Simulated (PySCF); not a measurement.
# One shape, several levels: TiI4 (SMILES [I][Ti]([I])([I])[I])

Aim: a comparison of 6 runs (HF/STO-3G, HF/def2-SVP, HF/3-21G, PBE0/def2-SVP, B2PLYP/3-21G, SVWN5/3-21G) of TiI4. Input form: a Python script.

Program for the calculation: PySCF 2.14.0.

### Step 1. The system as given

The species is TiI4 (5 atoms), meant as a singlet with charge 0. SMILES: `[I][Ti]([I])([I])[I]`. The coordinates come from a PBE0-D4/def2-TZVP relaxation.

Bond lengths: I1–Ti2 2.527 Å, Ti2–I3 2.527 Å, Ti2–I4 2.527 Å, Ti2–I5 2.527 Å. Angles: I1–Ti2–I3 109.5°, I1–Ti2–I4 109.5°, I1–Ti2–I5 109.5°, I3–Ti2–I4 109.5°, I3–Ti2–I5 109.5°, I4–Ti2–I5 109.5°.

### Step 2. Energy and gradient at HF/STO-3G (run 1)

File calc.py:

```python
# TiI4
import pyscf.grad
from pyscf import gto, scf

molecule = gto.Mole()
molecule.atom = '''
I     -2.202532     0.027855     4.235991
Ti     0.000000     0.000000     0.000000
I      4.064083    -2.483138     0.335691
I     -2.840391    -2.029112    -3.257340
I      0.978859     4.484396    -1.314323
'''
molecule.unit = 'bohr'
molecule.charge = 0
molecule.verbose = 4
molecule.max_memory = 1860
molecule.basis = 'sto-3g'
molecule.spin = 0
molecule.build()

mf = scf.RHF(molecule)
mf.conv_tol = 1e-10
mf.kernel()
if not mf.converged:
    mf = mf.newton().run(mf.mo_coeff, mf.mo_occ)

e_final = mf.e_tot
print('E(%s) = %.9f' % ('HF', e_final))
grad = mf.Gradients().kernel()
mf.analyze()
```

The run is started by

```
$ OMP_NUM_THREADS=1 python calc.py
```

Standard output:

```text
PySCF version 2.14.0

[INPUT] num. atoms = 5
[INPUT] num. electrons = 234
[INPUT] charge = 0
[INPUT] spin (= nelec alpha-beta = 2S) = 0
[INPUT] symmetry False subgroup None
[INPUT] Mole.unit = bohr
[INPUT] Symbol           X                Y                Z      unit          X                Y                Z       unit  Magmom
[INPUT]  1 I     -1.165529740722   0.014740231210   2.241589902862 AA   -2.202532000000   0.027855000000   4.235991000000 Bohr   0.0
[INPUT]  2 Ti     0.000000000000   0.000000000000   0.000000000000 AA    0.000000000000   0.000000000000   0.000000000000 Bohr   0.0
[INPUT]  3 I      2.150620106887  -1.314020041169   0.177640027111 AA    4.064083000000  -2.483138000000   0.335691000000 Bohr   0.0
[INPUT]  4 I     -1.503070187302  -1.073759828804  -1.723710096218 AA   -2.840391000000  -2.029112000000  -3.257340000000 Bohr   0.0
[INPUT]  5 I      0.517989875504   2.373040167941  -0.695509779388 AA    0.978859000000   4.484396000000  -1.314323000000 Bohr   0.0

[... 44 lines left out ...]
converged SCF energy = -28242.9376415819
[... 26 lines left out ...]
MO #6   energy= -177.187457615007  occ= 2
[... 11 lines left out ...]
MO #18  energy= -168.469136669417  occ= 2
[... 11 lines left out ...]
MO #30  energy= -32.5676625268693  occ= 2
[... 11 lines left out ...]
MO #42  energy= -23.3855717052436  occ= 2
[... 11 lines left out ...]
MO #54  energy= -23.3841032798879  occ= 2
[... 11 lines left out ...]
MO #66  energy= -5.18167687807277  occ= 2
[... 11 lines left out ...]
MO #78  energy= -3.16597147467779  occ= 2
[... 11 lines left out ...]
MO #90  energy= -1.98454640274368  occ= 2
[... 11 lines left out ...]
MO #102 energy= -0.74236584100158  occ= 2
[... 11 lines left out ...]
MO #114 energy= -0.335126669571446 occ= 2
[... 11 lines left out ...]
MO #126 energy= 0.475946677595375  occ= 0
[... 95 lines left out ...]
pop of  3 I 3dx2-y2       2.00000
pop of  3 I 4dxy          1.99945
pop of  3 I 4dyz          1.99930
pop of  3 I 4dz^2         1.99966
pop of  3 I 4dxz          1.99878
pop of  3 I 4dx2-y2       1.99978
pop of  4 I 1s            2.00000
pop of  4 I 2s            1.99999
pop of  4 I 3s            1.99994
pop of  4 I 4s            2.00000
pop of  4 I 5s            1.93032
pop of  4 I 2px           2.00000
pop of  4 I 2py           2.00000
pop of  4 I 2pz           2.00000
pop of  4 I 3px           1.99999
pop of  4 I 3py           1.99997
pop of  4 I 3pz           1.99999
pop of  4 I 4px           1.99997
pop of  4 I 4py           1.99993
pop of  4 I 4pz           1.99997
pop of  4 I 5px           1.86656
pop of  4 I 5py           1.62948
pop of  4 I 5pz           1.85704
pop of  4 I 3dxy          2.00000
pop of  4 I 3dyz          2.00000
pop of  4 I 3dz^2         2.00000
pop of  4 I 3dxz          2.00000
pop of  4 I 3dx2-y2       2.00000
pop of  4 I 4dxy          1.99948
pop of  4 I 4dyz          1.99930
pop of  4 I 4dz^2         1.99958
pop of  4 I 4dxz          1.99994
pop of  4 I 4dx2-y2       1.99867
 ** Mulliken atomic charges  **
charge of    0I =     -0.28012
charge of    1Ti =      1.12046
charge of    2I =     -0.28012
charge of    3I =     -0.28011
charge of    4I =     -0.28011
Dipole moment(X, Y, Z, Debye): -0.00001, -0.00000, -0.00005
```

Wall time 1.7 min (1 thread of Intel Xeon at 2.50GHz (Skylake/Cascade Lake), shared host); peak memory 0.36 GiB.

### Step 3. Energy and gradient at HF/def2-SVP (core potential) (run 2)

File run.py:

```python
import pyscf.grad
from pyscf import gto

molecule = gto.M(
    atom=[
    ('I', (-1.165530, 0.014740, 2.241590)),
    ('Ti', (-0.000000, 0.000000, 0.000000)),
    ('I', (2.150620, -1.314020, 0.177640)),
    ('I', (-1.503070, -1.073760, -1.723710)),
    ('I', (0.517990, 2.373040, -0.695510)),
],
    charge=0,
    verbose=4,
    spin=0,
    basis='def2-svp',
    ecp={'I': 'def2-svp'},
    max_memory=1860,
)

mf = molecule.RHF()
mf.conv_tol = 1e-10
mf.kernel()
if not mf.converged:
    mf = mf.newton().run(mf.mo_coeff, mf.mo_occ)

energy = mf.e_tot
print('E = %.10f Eh' % energy)
grad = mf.Gradients().kernel()
mf.analyze()
```

The run is started by

```
$ OMP_NUM_THREADS=1 python run.py
```

Standard output:

```text
PySCF version 2.14.0

[INPUT] num. atoms = 5
[INPUT] num. electrons = 122
[INPUT] charge = 0
[INPUT] spin (= nelec alpha-beta = 2S) = 0
[INPUT] symmetry False subgroup None
[INPUT] Mole.unit = angstrom
[INPUT] Symbol           X                Y                Z      unit          X                Y                Z       unit  Magmom
[INPUT]  1 I     -1.165530000000   0.014740000000   2.241590000000 AA   -2.202532489964   0.027854563076   4.235991183564 Bohr   0.0
[INPUT]  2 Ti     0.000000000000   0.000000000000   0.000000000000 AA    0.000000000000   0.000000000000   0.000000000000 Bohr   0.0
[INPUT]  3 I      2.150620000000  -1.314020000000   0.177640000000 AA    4.064082798012  -2.483137922201   0.335690948768 Bohr   0.0
[INPUT]  4 I     -1.503070000000  -1.073760000000  -1.723710000000 AA   -2.840390646050  -2.029112323513  -3.257339818174 Bohr   0.0
[INPUT]  5 I      0.517990000000   2.373040000000  -0.695510000000 AA    0.978859235263   4.484395682638  -1.314323416896 Bohr   0.0

[... 84 lines left out ...]
MO #5   energy= -18.1277986355923  occ= 2
[... 12 lines left out ...]
MO #18  energy= -5.59824909335726  occ= 2
[... 12 lines left out ...]
MO #31  energy= -2.29597594726592  occ= 2
[... 12 lines left out ...]
MO #44  energy= -2.02287113877335  occ= 2
[... 12 lines left out ...]
MO #57  energy= -0.421004555156254 occ= 2
[... 12 lines left out ...]
MO #70  energy= 0.226024119843321  occ= 0
[... 12 lines left out ...]
MO #83  energy= 0.536953516918528  occ= 0
[... 12 lines left out ...]
MO #96  energy= 0.611695857712624  occ= 0
[... 12 lines left out ...]
MO #109 energy= 1.04704035173371   occ= 0
[... 12 lines left out ...]
MO #122 energy= 19.0963608288017   occ= 0
[... 12 lines left out ...]
MO #135 energy= 56.7266111953504   occ= 0
[... 104 lines left out ...]
pop of  3 I 4dxz          1.76594
pop of  3 I 4dx2-y2       1.99824
pop of  3 I 5dxy          0.21934
pop of  3 I 5dyz          0.22104
pop of  3 I 5dz^2         0.21276
pop of  3 I 5dxz          0.22506
pop of  3 I 5dx2-y2       0.00314
pop of  4 I 4s            1.78266
pop of  4 I 5s            1.92822
pop of  4 I 6s            0.09911
pop of  4 I 7s            0.18953
pop of  4 I 4px           0.03231
pop of  4 I 4py           0.42063
pop of  4 I 4pz           0.41561
pop of  4 I 5px           1.81288
pop of  4 I 5py           1.61202
pop of  4 I 5pz           1.60895
pop of  4 I 6px           0.26401
pop of  4 I 6py           1.69174
pop of  4 I 6pz           1.05262
pop of  4 I 7px           1.58102
pop of  4 I 7py           0.00539
pop of  4 I 7pz           0.02809
pop of  4 I 4dxy          1.76655
pop of  4 I 4dyz          1.76637
pop of  4 I 4dz^2         1.76588
pop of  4 I 4dxz          1.76770
pop of  4 I 4dx2-y2       1.99831
pop of  4 I 5dxy          0.21582
pop of  4 I 5dyz          0.22461
pop of  4 I 5dz^2         0.23166
pop of  4 I 5dxz          0.20995
pop of  4 I 5dx2-y2       0.00383
 ** Mulliken atomic charges  **
charge of    0I =      0.52994
charge of    1Ti =     -2.10703
charge of    2I =      0.52489
charge of    3I =      0.52765
charge of    4I =      0.52454
Dipole moment(X, Y, Z, Debye):  0.00001, -0.00001, -0.00005
```

Run time: 2.3 min. Hardware: 1 thread of Intel Xeon at 2.50GHz (Skylake/Cascade Lake), shared host; peak memory 0.44 GiB.

Runs 3 to 4 aren't shown in full; the table further down has their settings and results.

### Step 4. A single-point energy at B2PLYP/3-21G (run 5)

File run.py:

```python
from pyscf import gto, dft, mp

mol = gto.M(
    atom='''
I     -2.202532     0.027855     4.235991
Ti     0.000000     0.000000     0.000000
I      4.064083    -2.483138     0.335691
I     -2.840391    -2.029112    -3.257340
I      0.978859     4.484396    -1.314323
''',
    max_memory=1860,
    charge=0,
    unit='bohr',
    basis='3-21g',
    verbose=4,
)

calc0 = dft.RKS(mol, xc='0.53*HF + 0.47*B88, 0.73*LYP')
calc0.conv_tol = 1e-10
calc0.grids.level = 5
calc0.kernel()
if not calc0.converged:
    calc0 = calc0.newton().run(calc0.mo_coeff, calc0.mo_occ)

pt = mp.MP2(calc0, frozen=77).run()
etot = calc0.e_tot + 0.27 * pt.e_corr
print('PT2 part  %.8f' % (0.27 * pt.e_corr))
print('E = %.10f Eh' % etot)
dip = calc0.dip_moment()
pop, q = calc0.mulliken_pop()
```

The run is started by

```
$ OMP_NUM_THREADS=1 python run.py
```

Standard output:

```text
PySCF version 2.14.0

[INPUT] num. atoms = 5
[INPUT] num. electrons = 234
[INPUT] charge = 0
[INPUT] spin (= nelec alpha-beta = 2S) = 0
[INPUT] symmetry False subgroup None
[INPUT] Mole.unit = bohr
[INPUT] Symbol           X                Y                Z      unit          X                Y                Z       unit  Magmom
[INPUT]  1 I     -1.165529740722   0.014740231210   2.241589902862 AA   -2.202532000000   0.027855000000   4.235991000000 Bohr   0.0
[INPUT]  2 Ti     0.000000000000   0.000000000000   0.000000000000 AA    0.000000000000   0.000000000000   0.000000000000 Bohr   0.0
[INPUT]  3 I      2.150620106887  -1.314020041169   0.177640027111 AA    4.064083000000  -2.483138000000   0.335691000000 Bohr   0.0
[INPUT]  4 I     -1.503070187302  -1.073759828804  -1.723710096218 AA   -2.840391000000  -2.029112000000  -3.257340000000 Bohr   0.0
[INPUT]  5 I      0.517989875504   2.373040167941  -0.695509779388 AA    0.978859000000   4.484396000000  -1.314323000000 Bohr   0.0

[... 43 lines left out ...]
WARN: HOMO -0.325310778148407 == LUMO -0.325310452603702
[... 30 lines left out ...]
converged SCF energy = -28402.2846679285
[... 10 lines left out ...]
Dipole moment(X, Y, Z, Debye):  0.00000, -0.00001, -0.00004
[... 118 lines left out ...]
pop of  3 I 4dz^2         1.99957
pop of  3 I 4dxz          1.99920
pop of  3 I 4dx2-y2       1.99970
pop of  4 I 1s            1.99987
pop of  4 I 2s            1.99993
pop of  4 I 3s            1.99570
pop of  4 I 4s            1.99880
pop of  4 I 5s            1.00597
pop of  4 I 6s            0.96465
pop of  4 I 2px           1.99931
pop of  4 I 2py           1.99926
pop of  4 I 2pz           1.99931
pop of  4 I 3px           1.99851
pop of  4 I 3py           1.99839
pop of  4 I 3pz           1.99851
pop of  4 I 4px           1.98778
pop of  4 I 4py           1.98640
pop of  4 I 4pz           1.98772
pop of  4 I 5px           0.92027
pop of  4 I 5py           0.88720
pop of  4 I 5pz           0.91895
pop of  4 I 6px           0.86801
pop of  4 I 6py           0.63565
pop of  4 I 6pz           0.85867
pop of  4 I 3dxy          1.99991
pop of  4 I 3dyz          1.99989
pop of  4 I 3dz^2         1.99995
pop of  4 I 3dxz          1.99999
pop of  4 I 3dx2-y2       1.99985
pop of  4 I 4dxy          1.99945
pop of  4 I 4dyz          1.99934
pop of  4 I 4dz^2         1.99967
pop of  4 I 4dxz          1.99993
pop of  4 I 4dx2-y2       1.99910
 ** Mulliken atomic charges  **
charge of    0I =     -0.00595
charge of    1Ti =      0.02378
charge of    2I =     -0.00594
charge of    3I =     -0.00594
charge of    4I =     -0.00594
```

Run time: 96 s. Hardware: 1 thread of Intel Xeon at 2.50GHz (Skylake/Cascade Lake), shared host; peak memory 1.1 GiB.

### Step 5. Energy and gradient at SVWN5/3-21G (run 6)

File job.py:

```python
import pyscf.grad
from pyscf import gto, dft

mol = gto.Mole()
mol.atom = '''
I       -1.165530       0.014740       2.241590
Ti       0.000000       0.000000       0.000000
I        2.150620      -1.314020       0.177640
I       -1.503070      -1.073760      -1.723710
I        0.517990       2.373040      -0.695510
'''
mol.charge = 0
mol.basis = '3-21g'
mol.verbose = 4
mol.spin = 0
mol.max_memory = 1860
mol.build()

mf = dft.RKS(mol)
mf.xc = 'svwn'
mf.conv_tol = 1e-10
mf.grids.level = 5
mf.kernel()
if not mf.converged:
    mf = mf.newton().run(mf.mo_coeff, mf.mo_occ)

e_tot = mf.e_tot
print(f'total energy: {e_tot:.8f} hartree')
grad = mf.Gradients().kernel()
mf.analyze()
```

The run is started by

```
$ OMP_NUM_THREADS=1 python job.py
```

Standard output:

```text
PySCF version 2.14.0

[INPUT] num. atoms = 5
[INPUT] num. electrons = 234
[INPUT] charge = 0
[INPUT] spin (= nelec alpha-beta = 2S) = 0
[INPUT] symmetry False subgroup None
[INPUT] Mole.unit = angstrom
[INPUT] Symbol           X                Y                Z      unit          X                Y                Z       unit  Magmom
[INPUT]  1 I     -1.165530000000   0.014740000000   2.241590000000 AA   -2.202532489964   0.027854563076   4.235991183564 Bohr   0.0
[INPUT]  2 Ti     0.000000000000   0.000000000000   0.000000000000 AA    0.000000000000   0.000000000000   0.000000000000 Bohr   0.0
[INPUT]  3 I      2.150620000000  -1.314020000000   0.177640000000 AA    4.064082798012  -2.483137922201   0.335690948768 Bohr   0.0
[INPUT]  4 I     -1.503070000000  -1.073760000000  -1.723710000000 AA   -2.840390646050  -2.029112323513  -3.257339818174 Bohr   0.0
[INPUT]  5 I      0.517990000000   2.373040000000  -0.695510000000 AA    0.978859235263   4.484395682638  -1.314323416896 Bohr   0.0

[... 81 lines left out ...]
One-electron Energy =               -45343.174307024353766
[... 15 lines left out ...]
MO #11  energy= -163.204716371492  occ= 2
[... 13 lines left out ...]
MO #25  energy= -35.165936639424   occ= 2
[... 13 lines left out ...]
MO #39  energy= -22.4786604856692  occ= 2
[... 13 lines left out ...]
MO #53  energy= -22.4770222967818  occ= 2
[... 13 lines left out ...]
MO #67  energy= -4.49399107297407  occ= 2
[... 13 lines left out ...]
MO #81  energy= -1.9674539109983   occ= 2
[... 13 lines left out ...]
MO #95  energy= -1.96032909807982  occ= 2
[... 13 lines left out ...]
MO #109 energy= -0.307629444791912 occ= 2
[... 13 lines left out ...]
MO #123 energy= -0.0245675446129077 occ= 0
[... 13 lines left out ...]
MO #137 energy= 0.411790292197285  occ= 0
[... 13 lines left out ...]
MO #151 energy= 1.35112868813891   occ= 0
[... 120 lines left out ...]
pop of  3 I 4dxz          1.99986
pop of  3 I 4dx2-y2       1.99994
pop of  4 I 1s            1.99999
pop of  4 I 2s            1.99995
pop of  4 I 3s            1.99965
pop of  4 I 4s            1.99860
pop of  4 I 5s            1.93289
pop of  4 I 6s            0.00413
pop of  4 I 2px           1.99998
pop of  4 I 2py           1.99998
pop of  4 I 2pz           1.99998
pop of  4 I 3px           1.99979
pop of  4 I 3py           1.99979
pop of  4 I 3pz           1.99979
pop of  4 I 4px           1.99903
pop of  4 I 4py           1.99903
pop of  4 I 4pz           1.99903
pop of  4 I 5px           1.82302
pop of  4 I 5py           1.64951
pop of  4 I 5pz           1.81606
pop of  4 I 6px           0.00185
pop of  4 I 6py           0.00271
pop of  4 I 6pz           0.00188
pop of  4 I 3dxy          1.99999
pop of  4 I 3dyz          1.99999
pop of  4 I 3dz^2         1.99999
pop of  4 I 3dxz          2.00000
pop of  4 I 3dx2-y2       1.99998
pop of  4 I 4dxy          1.99990
pop of  4 I 4dyz          1.99988
pop of  4 I 4dz^2         1.99994
pop of  4 I 4dxz          1.99999
pop of  4 I 4dx2-y2       1.99984
 ** Mulliken atomic charges  **
charge of    0I =     -0.22615
charge of    1Ti =      0.90460
charge of    2I =     -0.22615
charge of    3I =     -0.22615
charge of    4I =     -0.22615
Dipole moment(X, Y, Z, Debye):  0.00000, -0.00000, -0.00004
```

It took 2.6 min on 1 thread of Intel Xeon at 2.50GHz (Skylake/Cascade Lake), shared host; peak memory 1.1 GiB.

### Step 6. Overview of the runs

```csv
run,level,core potential,integration grid,energy (Eh),dipole moment (D),HOMO energy (eV),LUMO energy (eV),wall time
1,HF/STO-3G,–,–,-28242.937642,0.00,-7.91,4.58,1.7 min
2,HF/def2-SVP (core potential),def2-svp,–,-2035.091608,0.00,-10.06,-0.47,2.3 min
3,HF/3-21G,–,–,-28393.613394,0.00,-10.25,-1.08,1.9 min
4,PBE0/def2-SVP (core potential),def2-svp,5,-2040.243437,0.00,-7.72,-3.68,3.3 min
5,B2PLYP/3-21G,–,5,-28402.455270,0.00,-8.66,-2.57,96 s
6,SVWN5/3-21G,–,5,-28380.148812,0.00,-6.90,-4.39,2.6 min
```

### Step 7. Results

| quantity | value |
| --- | --- |
| run 6: total energy | -28380.14881 Eh |
| run 6: dipole moment | 0.00 D |
| run 6: HOMO energy | -6.90 eV |
| run 6: LUMO energy | -4.39 eV |
| run 6: HOMO–LUMO gap | 2.50 eV |
| run 6: largest force on an atom | 0.074 eV/Å |

**Reading.** The HOMO–LUMO gap runs from 2.50 eV (SVWN5/3-21G) to 12.49 eV (HF/STO-3G). The two ends differ in method and basis. Totals of different functionals can't be ranked against each other. Some runs of one species differ in core potentials or relativity; totals across that change don't compare. In run 1 the basis is minimal, so the values are rough. In runs 1, 3, 5, 6 relativity is left out where basis or elements ask for it. All runs together took 13 min, the longest 3.3 min.
